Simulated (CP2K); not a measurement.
**AM1 run of Si3NH8S− (SMILES [SiH3][N-][SiH2]S[SiH3])**

Aim: the vertical electron affinity of Si3NH8S− at AM1, from 2 runs. 

Program for the calculation: CP2K 2026.2.

4 further runs of the same task are left out: 1 that didn't finish, 3 set aside as unsound or not needed.

### 1 Starting point

The species is Si3NH8S− (13 atoms), meant as a singlet with charge -1. As SMILES, `[SiH3][N-][SiH2]S[SiH3]`. The coordinates come from a GFN2-xTB relaxation. This is one conformer, not always the lowest.

Bond lengths: Si1–N2 1.679 Å, N2–Si3 1.648 Å, Si3–S4 2.269 Å, S4–Si5 2.080 Å, Si1–H6 1.484 Å, Si1–H7 1.490 Å, Si1–H8 1.489 Å, Si3–H9 1.472 Å, Si3–H10 1.471 Å, Si5–H11 1.465 Å, Si5–H12 1.469 Å, Si5–H13 1.455 Å. Some angles: Si1–N2–Si3 140.0°, N2–Si3–S4 113.9°, Si3–S4–Si5 99.4°, N2–Si1–H6 107.2°, N2–Si1–H7 115.3°, N2–Si1–H8 118.6°, N2–Si3–H9 125.3°, N2–Si3–H10 110.9°, S4–Si3–H9 95.3°, S4–Si3–H10 100.0°.

### 2 Energy and gradient at AM1

molecule.xyz reads:

```xyz
13

Si    -1.463520     0.921280     1.420620
N     -0.347880     1.310850     0.228230
Si    -0.050050     1.016610    -1.365450
S      0.281810    -1.175380    -1.849810
Si     1.473080    -1.703830    -0.228860
H     -0.917880     1.411540     2.710280
H     -2.802110     1.558480     1.271310
H     -1.789940    -0.512930     1.649040
H     -0.996980     1.257540    -2.466990
H      1.254540     1.566300    -1.765640
H      2.724910    -0.943550    -0.199920
H      1.825210    -3.110280    -0.463630
H      0.808820    -1.596630     1.060830
```

molecule.inp reads:

```
&GLOBAL
 PROJECT molecule
 RUN_TYPE ENERGY_FORCE
 PRINT_LEVEL MEDIUM
&END GLOBAL

&FORCE_EVAL
 METHOD QUICKSTEP
 &DFT
  CHARGE -1
  &QS
   METHOD AM1
   EPS_DEFAULT 1.0E-10
   &SE
    &COULOMB
     CUTOFF [angstrom] 50
     RC_RANGE [angstrom] 0
    &END COULOMB
    &EXCHANGE
     CUTOFF [angstrom] 50
     RC_RANGE [angstrom] 0
    &END EXCHANGE
   &END SE
  &END QS
  &POISSON
   PERIODIC NONE
   POISSON_SOLVER ANALYTIC
  &END POISSON
  &SCF
   SCF_GUESS ATOMIC
   EPS_SCF 1.0E-06
   MAX_SCF 100
   ADDED_MOS 8
   &DIAGONALIZATION
    ALGORITHM STANDARD
   &END DIAGONALIZATION
   &MIXING
    METHOD DIRECT_P_MIXING
    ALPHA 0.4
   &END MIXING
  &END SCF
  &PRINT
   &MOMENTS
    PERIODIC F
    REFERENCE COM
    MAX_MOMENT 1
   &END MOMENTS
   &MO ON
    ENERGIES T
    OCCUPATION_NUMBERS T
    NDIGITS 6
    &EACH
     QS_SCF 0
    &END EACH
    ADD_LAST NUMERIC
   &END MO
   &HIRSHFELD OFF
   &END HIRSHFELD
  &END PRINT
 &END DFT
 &SUBSYS
  &CELL
   ABC 15.5 14.7 15.2
   PERIODIC NONE
  &END CELL
  &TOPOLOGY
   COORD_FILE_NAME molecule.xyz
   COORD_FILE_FORMAT XYZ
   &CENTER_COORDINATES
   &END CENTER_COORDINATES
  &END TOPOLOGY
 &END SUBSYS
 &PRINT
  &FORCES ON
  &END FORCES
 &END PRINT
&END FORCE_EVAL
```

Command:

```sh
$ OMP_NUM_THREADS=1 cp2k.psmp -i molecule.inp > molecule.out 2>&1
```

Standard output:

```text
CP2K| version string:                                       CP2K version 2026.2
[...]
 GLOBAL| Method name                                                        CP2K
[...]
 GLOBAL| Run type                                                   ENERGY_FORCE
[...]
                             - Atoms:                                         13
[...]
                             - Spherical basis functions:                     28
[...]
 Number of electrons:                                                         32
[...]
     1 P_Mix/Diag. 0.40E+00    0.0     0.80660775       -22.6908185070 -2.27E+01
[...]
    19 DIIS/Diag.  0.12E-06    0.0     0.00000025       -28.0968964410 -6.32E-13
  *** SCF run converged in    19 steps ***
  Core-core repulsion energy [eV]:                           1949.80972234818296
  Core Hamiltonian energy [eV]:                             -1187.73539982908824
  Two-electron integral energy [eV]:                        -3053.25951350372270
  Electronic energy [eV]:                                   -2714.36515658094959
  Total energy [eV]:                                         -764.55543423276652
  Atomic reference energy [eV]:                               762.27165338308498
  Heat of formation [kcal/mol]:                               -52.66524169431198
[...]
 SE_DIPOLE| Moment [Debye]         -1.11186931       0.64659776      -1.22050677
 SE_DIPOLE| Derivative [a.u.]       0.00000000       0.00000000       0.00000000
 ENERGY| Total FORCE_EVAL ( QS ) energy [hartree]            -28.096896440956193
 FORCES| Atomic forces [hartree/bohr]
 FORCES|   Atom     x               y               z               |f|
 FORCES|      1  2.32797655E-02  1.23884915E-02 -1.68553895E-02   3.12973859E-02
 FORCES|      2 -2.17955535E-02 -2.71302621E-02 -3.50066697E-02   4.93615660E-02
 FORCES|      3 -5.99721302E-03  4.08254543E-02  5.23522488E-02   6.66591497E-02
 FORCES|      4 -1.47705870E-02 -1.72511459E-02 -2.97913363E-02   3.74605926E-02
 FORCES|      5  1.68716367E-02 -1.14995084E-02  1.51131603E-02   2.54027249E-02
 FORCES|      6 -5.50257850E-03 -1.80768620E-03  1.69760532E-03   6.03555824E-03
 FORCES|      7  3.07707214E-03 -1.63566143E-03  2.35082344E-03   4.20358563E-03
 FORCES|      8  1.53015293E-03  4.96828721E-03 -6.84821214E-04   5.24349367E-03
 FORCES|      9 -3.40240630E-04  1.20727606E-03  3.00663804E-03   3.25778322E-03
 FORCES|     10 -2.38884987E-04  1.90299968E-03 -3.21898500E-03   3.74704394E-03
 FORCES|     11  1.48738762E-03 -4.99906005E-04  2.63357976E-03   3.06561091E-03
 FORCES|     12  1.94158530E-03 -7.70408867E-04  3.64770732E-03   4.20345715E-03
 FORCES|     13  4.57457501E-04 -6.97929949E-04  4.75543878E-03   4.82810228E-03
[...]
```

It took 0.22 s on 1 thread of Arm Neoverse V2, shared host.

### 3 Doublet [Si3NH8S]2−

molecule.xyz is that of step 2.

calc.inp reads:

```
&GLOBAL
 PROJECT calc
 RUN_TYPE ENERGY_FORCE
 PRINT_LEVEL MEDIUM
&END

&FORCE_EVAL
 METHOD QUICKSTEP
 &DFT
  CHARGE -2
  MULTIPLICITY 2
  UKS T
  &QS
   METHOD AM1
   EPS_DEFAULT 1.0E-10
   &SE
    &COULOMB
     CUTOFF [angstrom] 50
     RC_RANGE [angstrom] 0
    &END
    &EXCHANGE
     CUTOFF [angstrom] 50
     RC_RANGE [angstrom] 0
    &END
   &END
  &END
  &POISSON
   PERIODIC NONE
   POISSON_SOLVER ANALYTIC
  &END
  &SCF
   SCF_GUESS ATOMIC
   EPS_SCF 1.0E-06
   MAX_SCF 40
   &OT ON
    MINIMIZER DIIS
    PRECONDITIONER FULL_ALL
   &END
   &OUTER_SCF
    EPS_SCF 1.0E-06
    MAX_SCF 10
   &END
  &END
  &PRINT
   &MOMENTS
    PERIODIC F
    REFERENCE COM
    MAX_MOMENT 1
   &END
   &MO_CUBES
    NLUMO 5
    NHOMO -1
    WRITE_CUBE F
   &END
   &HIRSHFELD OFF
   &END
  &END
 &END
 &SUBSYS
  &CELL
   ABC [angstrom] 15.5 14.7 15.2
   PERIODIC NONE
  &END
  &TOPOLOGY
   COORD_FILE_NAME molecule.xyz
   COORD_FILE_FORMAT XYZ
   &CENTER_COORDINATES
   &END
  &END
 &END
 &PRINT
  &FORCES ON
  &END
 &END
&END
```

Command:

```sh
$ OMP_NUM_THREADS=1 cp2k.psmp calc.inp > calc.out
```

Standard output (excerpt; [...] marks lines left out):

```text
CP2K| version string:                                       CP2K version 2026.2
[...]
 GLOBAL| Method name                                                        CP2K
[...]
 GLOBAL| Run type                                                   ENERGY_FORCE
[...]
                             - Atoms:                                         13
[...]
                             - Spherical basis functions:                     28
[...]
 Number of electrons:                                                         17
[...]
     1 OT DIIS     0.15E+00    0.0     0.10936392       -23.8266849975 -2.38E+01
[...]
    15 OT DIIS     0.15E+00    0.0     0.00000043       -27.9954821342 -1.16E-09
  *** SCF run converged in    15 steps ***
  Core-core repulsion energy [eV]:                           1949.80972234818296
  Core Hamiltonian energy [eV]:                             -1210.61186693203945
  Two-electron integral energy [eV]:                        -3001.98733203961001
  Electronic energy [eV]:                                   -2711.60553295184491
  Total energy [eV]:                                         -761.79581060366161
  Atomic reference energy [eV]:                               762.27165338308498
  Heat of formation [kcal/mol]:                                10.97319604476292
[...]
 SE_DIPOLE| Moment [Debye]          1.30380196      -2.76791914      -1.38980765
 SE_DIPOLE| Derivative [a.u.]       0.00000000       0.00000000       0.00000000
 *** WARNING in qs_scf_post_se.F:140 :: Printing of MO cube files not ***
 *** implemented for Semi-Empirical method.                           ***
 ENERGY| Total FORCE_EVAL ( QS ) energy [hartree]            -27.995482134255738
[...]
```

It took 0.87 s on 1 thread of Arm Neoverse V2, shared host.

### 4 Summary of results

At AM1:

```
                                                      quantity           value
                                singlet Si3NH8S−: total energy    -28.09690 Eh
                                 singlet Si3NH8S−: HOMO energy        -4.31 eV
                                 singlet Si3NH8S−: LUMO energy         3.26 eV
                               singlet Si3NH8S−: HOMO–LUMO gap         7.57 eV
   singlet Si3NH8S−: heat of formation at this unrelaxed shape  -52.7 kcal/mol
                    singlet Si3NH8S−: largest force on an atom      3.428 eV/Å
                             doublet [Si3NH8S]2−: total energy    -27.99548 Eh
doublet [Si3NH8S]2−: heat of formation at this unrelaxed shape   11.0 kcal/mol
                 doublet [Si3NH8S]2−: largest force on an atom      3.086 eV/Å
           vertical electron affinity (to the doublet dianion)       -2.760 eV
```

**Reading.** The dianion lies 2.76 eV (266 kJ/mol) above the anion: the electron isn't bound at this level. The largest force (singlet Si3NH8S−) is 3.43 eV/Å: the shape isn't a stationary point for this species at this level.
